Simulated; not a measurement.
# C2H10BN (SMILES [BH3-][NH+](C)C): a first try and a second

Aim: the energy of C2H10BN at BCCD/MIDI (density fitting with def2-universal-jkfit, def2-SVP-rifit for correlation).

The calculation is run with an electronic-structure code.

3 further runs of the same task are left out: 2 for a known fault of the program, 1 set aside as unsound or not needed.

## (1) The structure to begin with

The species is C2H10BN (14 atoms), meant as a singlet with charge 0. As SMILES, `[BH3-][NH+](C)C`. Geometry: relaxed at PBE0-D4/def2-TZVP.

Bond lengths: B1–N2 1.624 Å, N2–C3 1.468 Å, N2–C4 1.468 Å, B1–H5 1.214 Å, B1–H6 1.216 Å, B1–H7 1.214 Å, N2–H8 1.016 Å, C3–H9 1.088 Å, C3–H10 1.090 Å, C3–H11 1.093 Å, C4–H12 1.090 Å, C4–H13 1.093 Å, C4–H14 1.088 Å. Some angles: B1–N2–C3 111.7°, B1–N2–C4 111.7°, C3–N2–C4 111.4°, B1–N2–H8 105.6°, C3–N2–H8 108.1°, C4–N2–H8 108.1°, N2–B1–H5 105.7°, N2–B1–H6 105.3°, N2–B1–H7 105.7°, N2–C3–H9 108.8°.

## (2) First attempt

in.yaml

```yaml
crystal:
  periodic: [false, false, false]
  atoms:
    - {symbol: B, position_ang: [-0.849000, 0.448100, -1.167700]}
    - {symbol: N, position_ang: [0.347700, -0.008700, -0.168600]}
    - {symbol: C, position_ang: [0.512500, 0.931800, 0.946700]}
    - {symbol: C, position_ang: [0.158000, -1.382800, 0.312700]}
    - {symbol: H, position_ang: [-0.854100, -0.365400, -2.069200]}
    - {symbol: H, position_ang: [-1.859600, 0.417600, -0.492600]}
    - {symbol: H, position_ang: [-0.558700, 1.567200, -1.539400]}
    - {symbol: H, position_ang: [1.195800, 0.014700, -0.728300]}
    - {symbol: H, position_ang: [0.694400, 1.926000, 0.543400]}
    - {symbol: H, position_ang: [-0.419000, 0.951900, 1.511600]}
    - {symbol: H, position_ang: [1.335600, 0.630000, 1.599600]}
    - {symbol: H, position_ang: [-0.782200, -1.421100, 0.862100]}
    - {symbol: H, position_ang: [0.980500, -1.690400, 0.963700]}
    - {symbol: H, position_ang: [0.085100, -2.048200, -0.545200]}
basis:
  gaussian: {orbitals: MIDI.json, fitting: {mean_field: 6-31G}}
correlation: {method: bccd}
accuracy: high
```

The basis set MIDI is read from a file made from the Basis Set Exchange's data (not shown).

Started as:

```bash
$ dft run in.yaml --threads 1 --pin off --max-ram 2610MiB --events-out events.jsonl --progress --plain --runs-dir runs
```

Log (excerpt; [...] marks lines left out):

```text
Warning: RAYON_NUM_THREADS=1 ignored (pool sized by the plan → 1); use --threads N
Functional definition: HF
  name "HF"
[...]
56 factors; integrals over basis functions are off by at most 1.0e1 eV
[...]
mean field -4367.57892776 eV, -160.5055651437 hartree, gradient 2.3e-8 eV, S^2 0.000000; 0 other end points of the search recorded, 0 dependent functions left out
4 core orbitals not correlated: weight in the atoms' cores, before any rotation towards them, 1.000 or more for the frozen orbitals, at most 0.000 for the correlated occupied ones
reference -4367.57892776 eV, -160.5055651437 hartree; 13, 13 occupied and 39, 39 virtual orbitals, 56 factors
second order -8.46322885 eV of doubles, -0.00000000 eV of singles
cycle   1  -9.31513807 eV  change   -8.5e-1 eV  update   7.2e-2
[...]
cycle  19  -9.72072081 eV  change  -3.6e-10 eV  update  2.9e-10
Total energy: -4377.29964857 eV, -160.8627950447 hartree
```

Run time: 2 s. Hardware: 1 thread of Arm Neoverse V1, shared host; peak memory 0.13 GiB.

## (3) What went wrong

The run finished; that doesn't make the result usable.

What is wrong: the fitting set doesn't suit the orbital basis or method. To mend it: integral approximation def2-universal-jkfit in place of 6-31G.

## (4) The mended input

Edit in.yaml of step 2 so:

```diff
@@ -18,4 +18,7 @@
 basis:
-  gaussian: {orbitals: MIDI.json, fitting: {mean_field: 6-31G}}
+  gaussian:
+    orbitals: MIDI.json
+    fitting: {mean_field: def2-universal-jkfit, correlation: def2-SVP-rifit.json}
 correlation: {method: bccd}
 accuracy: high
+output: {orbitals: {seedname: orbitals}}
```

The basis set MIDI is read from a file made from the Basis Set Exchange's data (not shown).

Started as:

```bash
$ dft run in.yaml --threads 1 --pin off --max-ram 2610MiB --events-out events.jsonl --progress --plain --runs-dir runs
```

Log (excerpt; [...] marks lines left out):

```text
Warning: RAYON_NUM_THREADS=1 ignored (pool sized by the plan → 1); use --threads N
[... 2 set-up lines as earlier in the session ...]
[...]
482 factors; integrals over basis functions are off by at most 2.1e-2 eV
332 factors; integrals over basis functions are off by at most 4.7e-2 eV
[...]
mean field -4346.04077275 eV, -159.7140525463 hartree, gradient 1.1e-8 eV, S^2 0.000000; 0 other end points of the search recorded, 0 dependent functions left out
4 core orbitals not correlated: weight in the atoms' cores, before any rotation towards them, 1.000 or more for the frozen orbitals, at most 0.000 for the correlated occupied ones
reference -4346.04077275 eV, -159.7140525463 hartree; 13, 13 occupied and 39, 39 virtual orbitals, 332 factors
second order -9.81479435 eV of doubles, -0.00000000 eV of singles
cycle   1  -10.75732245 eV  change   -9.4e-1 eV  update   7.8e-2
[...]
cycle  19  -11.26223777 eV  change   -1.3e-9 eV  update  5.3e-10
Total energy: -4357.30301052 eV, -160.1279321506 hartree
```

Run time: 2.9 s. Hardware: 1 thread of Arm Neoverse V1, shared host; peak memory 0.16 GiB.

## (5) Results

Level: BCCD/MIDI (density fitting with def2-universal-jkfit, def2-SVP-rifit for correlation).

```
                                   quantity          value
                               total energy  -160.12793 Eh
        HOMO energy (Hartree–Fock orbitals)      -10.87 eV
        LUMO energy (Hartree–Fock orbitals)        4.96 eV
      HOMO–LUMO gap (Hartree–Fock orbitals)       15.83 eV
correlation energy (4 core orbitals frozen)     -413.9 mEh
```

What this shows: The first attempt's energy was -19.997 eV off this one.
